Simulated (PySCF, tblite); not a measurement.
# C₄H₈OS: Lewis adducts, NMR shifts

What do calculations give for the Lewis adducts, NMR shifts of C₄H₈OS (`CC(=O)[C@H](C)S`)?

Programs: tblite 0.8.0 and PySCF 2.14.0, with routines of our own; each step states its level. All values are computed. Atoms count from 0.

### Step 1. The system as given

14 atoms, charge 0, multiplicity 1; geometry from: start built from the parent or by distance geometry.

### Step 2. Relaxing the molecule with GFN2-xTB

Job settings and geometry (Å):

```
{"job": {"kind": "relax", "xc": "GFN2-xTB", "basis": "xTB"}, "charge": 0, "multiplicity": 1}
C      1.590200    -0.202100    -0.580900
C      0.856800    -0.147100     0.734800
O      1.504800    -0.412000     1.798500
C     -0.618700     0.209300     0.772600
C     -1.430600    -0.557100    -0.243100
S     -0.848500     1.995200     0.608100
H      1.401500     0.733900    -1.141700
H      2.662400    -0.288500    -0.407000
H      1.236200    -1.062700    -1.154400
H     -0.999700    -0.087100     1.790200
H     -1.162200    -0.268900    -1.282800
H     -1.269100    -1.639600    -0.167700
H     -2.511600    -0.371000    -0.109200
H     -0.412800     2.096900    -0.661800
```

Started as:

```bash
OMP_NUM_THREADS=1 python redox_run.py task.json out
```

One launch serves the whole session: the jobs run in the order shown.

The log of the run:

```text
step      E/eV     max force
  0    -542.29294    4.338
  1    -542.39583    4.995
  2    -542.52007    0.863
  3    -542.53198    0.304
  4    -542.54085    0.336
  5    -542.54509    0.330
  6    -542.54891    0.134
  7    -542.55011    0.081
  8    -542.55084    0.089
  9    -542.55148    0.087
 10    -542.55231    0.092
 11    -542.55306    0.070
 12    -542.55368    0.057
 13    -542.55418    0.071
 14    -542.55468    0.063
 15    -542.55519    0.052
 16    -542.55564    0.051
 17    -542.55596    0.034
 18    -542.55616    0.031
 19    -542.55629    0.029
 20    -542.55640    0.025
 21    -542.55652    0.032
 22    -542.55665    0.038
 23    -542.55679    0.026
 24    -542.55691    0.030
 25    -542.55703    0.027
 26    -542.55715    0.038
 27    -542.55725    0.030
 28    -542.55733    0.023
 29    -542.55739    0.020
 30    -542.55747    0.030
 31    -542.55756    0.036
 32    -542.55765    0.024
 33    -542.55772    0.019
 34    -542.55778    0.021
 35    -542.55787    0.037
 36    -542.55799    0.039
 37    -542.55810    0.024
 38    -542.55819    0.024
 39    -542.55828    0.028
 40    -542.55839    0.044
 41    -542.55851    0.043
 42    -542.55860    0.022
 43    -542.55864    0.015
 44    -542.55867    0.014
 45    -542.55870    0.017
 46    -542.55873    0.011
 47    -542.55874    0.008
```

The steps of the relaxation: (not every step is listed)

| step | energy from step 0 (eV) | largest force (eV/Å) |
| --- | --- | --- |
| 0 | 0.0000 | 4.3383 |
| 1 | -0.1029 | 4.9948 |
| 2 | -0.2271 | 0.8633 |
| 3 | -0.2390 | 0.3043 |
| 4 | -0.2479 | 0.3357 |
| 5 | -0.2521 | 0.3299 |
| 6 | -0.2560 | 0.1341 |
| 7 | -0.2572 | 0.0814 |
| 8 | -0.2579 | 0.0894 |
| 11 | -0.2601 | 0.0698 |
| 14 | -0.2617 | 0.0629 |
| 17 | -0.2630 | 0.0345 |
| 20 | -0.2635 | 0.0249 |
| 23 | -0.2638 | 0.0256 |
| 26 | -0.2642 | 0.0377 |
| 29 | -0.2645 | 0.0197 |
| 32 | -0.2647 | 0.0239 |
| 35 | -0.2649 | 0.0373 |
| 38 | -0.2652 | 0.0244 |
| 41 | -0.2656 | 0.0428 |
| 42 | -0.2657 | 0.0222 |
| 43 | -0.2657 | 0.0147 |
| 44 | -0.2657 | 0.0139 |
| 45 | -0.2658 | 0.0171 |
| 46 | -0.2658 | 0.0114 |
| 47 | -0.2658 | 0.0077 |

Distances of close pairs at the start and the end, largest changes first:

| bond | before (Å) | after (Å) | change (Å) |
| --- | --- | --- | --- |
| C1–O2 | 1.273 | 1.203 | -0.070 |
| C3–H9 | 1.126 | 1.093 | -0.033 |
| C3–S5 | 1.808 | 1.841 | +0.033 |
| C4–H10 | 1.112 | 1.088 | -0.024 |
| C0–H6 | 1.107 | 1.087 | -0.020 |
| C4–H12 | 1.105 | 1.088 | -0.017 |
| S5–H13 | 1.346 | 1.334 | -0.012 |
| C3–C4 | 1.509 | 1.518 | +0.008 |

The next job starts from the end point, and lists it.

### Step 3. Vibrational analysis with GFN2-xTB

Job settings and geometry (Å):

```
{"job": {"kind": "ir", "xc": "GFN2-xTB", "basis": "xTB"}, "charge": 0, "multiplicity": 1}
C      1.569461    -0.187519    -0.572102
C      0.894381    -0.163351     0.773899
O      1.484893    -0.365260     1.802835
C     -0.595783     0.145410     0.779856
C     -1.420723    -0.559265    -0.281466
S     -0.762252     1.974534     0.653992
H      1.317672     0.694363    -1.155767
H      2.646144    -0.239247    -0.434986
H      1.241407    -1.070182    -1.118249
H     -0.981241    -0.074075     1.779094
H     -1.095129    -0.289296    -1.283676
H     -1.333866    -1.637800    -0.160364
H     -2.467244    -0.282100    -0.175679
H     -0.499074     2.052843    -0.651720
```

The log of the run:

```text
mode    cm-1     km/mol
  1      43.9      2.70
  2     115.5      1.01
  3     153.3     14.92
  4     206.5     26.22
  5     230.7      3.53
  6     273.7      0.96
  7     289.8      0.91
  8     472.7      6.41
  9     489.8      8.85
 10     556.3      6.62
 11     675.6      1.35
 12     789.9     14.80
 13     833.9      8.16
 14     963.7     18.25
 15     982.2     19.69
 16    1026.4      2.94
 17    1059.7     23.56
 18    1116.6      3.56
 19    1190.5     95.31
 20    1210.2     32.79
 21    1278.8      1.18
 22    1364.9     43.34
 23    1405.5      8.14
 24    1446.4      9.26
 25    1458.7      9.62
 26    1486.3     10.30
 27    1493.9      1.56
 28    1767.6    313.20
 29    2413.1    128.49
 30    2970.6      6.15
 31    3022.3      1.11
 32    3024.2     23.11
 33    3033.7     12.28
 34    3036.3     23.01
 35    3042.3      8.51
 36    3060.3      8.38
ZPE 287.019  H(298)-E 310.933  G(298)-E 202.364 kJ/mol  S 364.14 J/(mol K)
```

The strongest bands and the atoms that carry them (share of the mass-weighted mode):

| cm⁻¹ | km/mol | atoms |
| --- | --- | --- |
| 206 | 26.2 | H13 79 % |
| 1060 | 23.6 | H12 23 %, H11 18 %, C4 13 %, H7 11 % |
| 1190 | 95.3 | C1 38 %, H9 18 %, C3 18 % |
| 1210 | 32.8 | H9 64 %, C1 18 % |
| 1365 | 43.3 | H8 30 %, H6 28 %, H7 21 %, C0 20 % |
| 1768 | 313.2 | C1 61 %, O2 37 % |
| 2413 | 128.5 | H13 97 % |
| 3024 | 23.1 | H11 78 %, H8 13 % |

### Step 4. Relaxing the molecule at PBE0-D3(BJ)/ma-def2-SVP

Settings changed since step 3:

```diff
@@ -1,2 +1,2 @@
-{"job": {"kind": "ir", "xc": "GFN2-xTB", "basis": "xTB"}, "charge": 0, "multiplicity": 1}
+{"job": {"xc": "PBE0", "basis": "ma-def2-SVP", "d3": "d3bj", "grid": 1, "kind": "geom"}, "charge": 0, "multiplicity": 1}
 C      1.569461    -0.187519    -0.572102
```

The log of the run:

```text
step   0  E = -629.97133230  max force = 0.010121
step   1  E = -629.97275422  max force = 0.002569
step   2  E = -629.97283915  max force = 0.000516
step   3  E = -629.97285737  max force = 0.000420
step   4  E = -629.97287049  max force = 0.000530
step   5  E = -629.97285719  max force = 0.000519
step   6  E = -629.97285772  max force = 0.000282
step   7  E = -629.97287517  max force = 0.000201
optimisation converged
```

Wall time 62 s (1 thread of Arm Neoverse V2, shared host); peak memory 0.59 GiB.

Relaxation path:

| step | energy from step 0 (eV) | largest force component (eV/Å) |
| --- | --- | --- |
| 0 | 0.0000 | 0.5204 |
| 1 | -0.0387 | 0.1321 |
| 2 | -0.0410 | 0.0265 |
| 3 | -0.0415 | 0.0216 |
| 4 | -0.0419 | 0.0273 |
| 5 | -0.0415 | 0.0267 |
| 6 | -0.0415 | 0.0145 |
| 7 | -0.0420 | 0.0103 |

Close pairs (by a distance rule), those that changed most:

| bond | before (Å) | after (Å) | change (Å) |
| --- | --- | --- | --- |
| S5–H13 | 1.334 | 1.352 | +0.017 |
| C0–H8 | 1.089 | 1.103 | +0.014 |
| C4–H10 | 1.088 | 1.101 | +0.013 |
| C4–H11 | 1.089 | 1.102 | +0.013 |
| C4–H12 | 1.088 | 1.099 | +0.012 |
| C0–H6 | 1.087 | 1.099 | +0.011 |
| C0–H7 | 1.087 | 1.097 | +0.011 |
| C3–S5 | 1.841 | 1.831 | -0.010 |

The final coordinates are the input of the step that follows.

| at the end point | value |
| --- | --- |
| point group (found at 0.08 Å tolerance) | C1 |
| rotational constants (GHz, main isotopes) | 3.691, 2.036, 1.826 |
| dipole moment (D) | 3.65 |

### Step 5. Harmonic vibrations (C4H8OS): PBE0-D3(BJ)/ma-def2-SVP

Job settings and geometry (Å):

```
{"job": {"xc": "PBE0", "basis": "ma-def2-SVP", "d3": "d3bj", "grid": 2, "kind": "hessian"}, "charge": 0, "multiplicity": 1}
C      1.632597    -0.224597    -0.494539
C      0.836515    -0.248963     0.785248
O      1.310139    -0.659861     1.818212
C     -0.613738     0.220480     0.740733
C     -1.456227    -0.493505    -0.301938
S     -0.663998     2.043293     0.577138
H      1.329127     0.584191    -1.173252
H      2.700795    -0.135073    -0.259911
H      1.478578    -1.182659    -1.018333
H     -1.018455     0.041568     1.748650
H     -1.096320    -0.293280    -1.323327
H     -1.429965    -1.583158    -0.139022
H     -2.502401    -0.160799    -0.241096
H     -0.518307     2.092980    -0.765781
```

The log of the run:

```text
coarse grid: 12016 points
cycle   1  E = -629.7734125858  dE =  5.893e-01  |g| = 7.517e-01  |ddm| = 4.729e+00
cycle   2  E = -629.3780088757  dE =  3.954e-01  |g| = 1.598e+00  |ddm| = 3.575e+00
cycle   3  E = -629.8921449863  dE = -5.141e-01  |g| = 1.393e-01  |ddm| = 2.684e+00
cycle   4  E = -629.8966083440  dE = -4.463e-03  |g| = 5.184e-02  |ddm| = 3.086e-01
cycle   5  E = -629.8972472739  dE = -6.389e-04  |g| = 1.018e-02  |ddm| = 1.125e-01
cycle   6  E = -629.8972720807  dE = -2.481e-05  |g| = 3.781e-03  |ddm| = 4.531e-02
cycle   7  E = -629.8972753910  dE = -3.310e-06  |g| = 1.053e-03  |ddm| = 7.916e-03
final grid: 110768 points
cycle   8  E = -629.9728733995  dE = -1.411e-05  |g| = 1.223e-02  |ddm| = 1.128e-01
cycle   9  E = -629.9727924392  dE =  8.096e-05  |g| = 2.351e-02  |ddm| = 4.402e-02
cycle  10  E = -629.9729041208  dE = -1.117e-04  |g| = 2.264e-03  |ddm| = 2.911e-02
cycle  11  E = -629.9729052937  dE = -1.173e-06  |g| = 2.165e-04  |ddm| = 3.325e-03
cycle  12  E = -629.9729053055  dE = -1.179e-08  |g| = 8.426e-05  |ddm| = 1.312e-03
cycle  13  E = -629.9729053071  dE = -1.676e-09  |g| = 2.728e-05  |ddm| = 2.399e-04
cycle  14  E = -629.9729053073  dE = -1.859e-10  |g| = 4.386e-06  |ddm| = 6.489e-05
cycle  15  E = -629.9729053073  dE = -8.413e-12  |g| = 1.036e-06  |ddm| = 2.054e-05
converged SCF energy = -629.9729053073

mode    cm-1
  1      62.5
  2      96.7
  3     189.6
  4     224.3
  5     254.8
  6     265.1
  7     302.8
  8     489.4
  9     499.0
 10     586.5
 11     694.2
 12     796.5
 13     887.0
 14     945.6
 15     991.2
 16    1034.7
 17    1074.9
 18    1136.2
 19    1258.2
 20    1261.1
 21    1307.7
 22    1369.7
 23    1390.7
 24    1430.6
 25    1449.3
 26    1465.8
 27    1470.6
 28    1844.7
 29    2703.3
 30    3053.2
 31    3065.6
 32    3116.9
 33    3147.6
 34    3160.0
 35    3166.3
 36    3199.5
ZPE 295.430  H(298)-E 318.819  G(298)-E 211.463 kJ/mol  S 360.07 J/(mol K)
```

Run time: 7.7 min. Hardware: 1 thread of Arm Neoverse V2, shared host; peak memory 2.2 GiB.

Zero-point energy 295.43 kJ/mol (xTB gave 287.02).

### Step 6. Single point (C₄H₈OS): wB97X-D3(BJ)/ma-def2-TZVP

Geometry: PBE0-D3(BJ)/ma-def2-SVP.

Settings changed since step 5:

```diff
@@ -1,2 +1,2 @@
-{"job": {"xc": "PBE0", "basis": "ma-def2-SVP", "d3": "d3bj", "grid": 2, "kind": "hessian"}, "charge": 0, "multiplicity": 1}
+{"job": {"kind": "sp", "xc": "wB97X", "basis": "ma-def2-TZVP", "d3": "d3bj", "grid": 2}, "charge": 0, "multiplicity": 1}
 C      1.632597    -0.224597    -0.494539
```

The log of the run:

```text
coarse grid: 12016 points
cycle   1  E = -630.7186644211  dE =  8.370e-01  |g| = 8.578e-01  |ddm| = 2.711e+00
cycle   2  E = -630.5816036349  dE =  1.371e-01  |g| = 1.298e+00  |ddm| = 1.615e+00
cycle   3  E = -630.8777963875  dE = -2.962e-01  |g| = 5.743e-02  |ddm| = 9.084e-01
cycle   4  E = -630.8788299383  dE = -1.034e-03  |g| = 2.975e-02  |ddm| = 1.492e-01
cycle   5  E = -630.8790679551  dE = -2.380e-04  |g| = 8.791e-03  |ddm| = 4.637e-02
cycle   6  E = -630.8790976177  dE = -2.966e-05  |g| = 2.838e-03  |ddm| = 2.111e-02
cycle   7  E = -630.8791015039  dE = -3.886e-06  |g| = 1.202e-03  |ddm| = 9.576e-03
final grid: 110768 points
cycle   8  E = -630.8730090967  dE = -4.673e-05  |g| = 5.518e-03  |ddm| = 5.836e-02
cycle   9  E = -630.8730066746  dE =  2.422e-06  |g| = 6.850e-03  |ddm| = 1.149e-02
cycle  10  E = -630.8730148303  dE = -8.156e-06  |g| = 6.395e-04  |ddm| = 4.288e-03
cycle  11  E = -630.8730149028  dE = -7.249e-08  |g| = 2.483e-04  |ddm| = 1.120e-03
cycle  12  E = -630.8730149184  dE = -1.559e-08  |g| = 4.351e-05  |ddm| = 5.135e-04
cycle  13  E = -630.8730149193  dE = -8.471e-10  |g| = 1.743e-05  |ddm| = 1.528e-04
converged SCF energy = -630.8730149193
```

Run time: 18 s. Hardware: 1 thread of Arm Neoverse V2, shared host; peak memory 1.1 GiB.

(Part 1 of 3 ends here.)
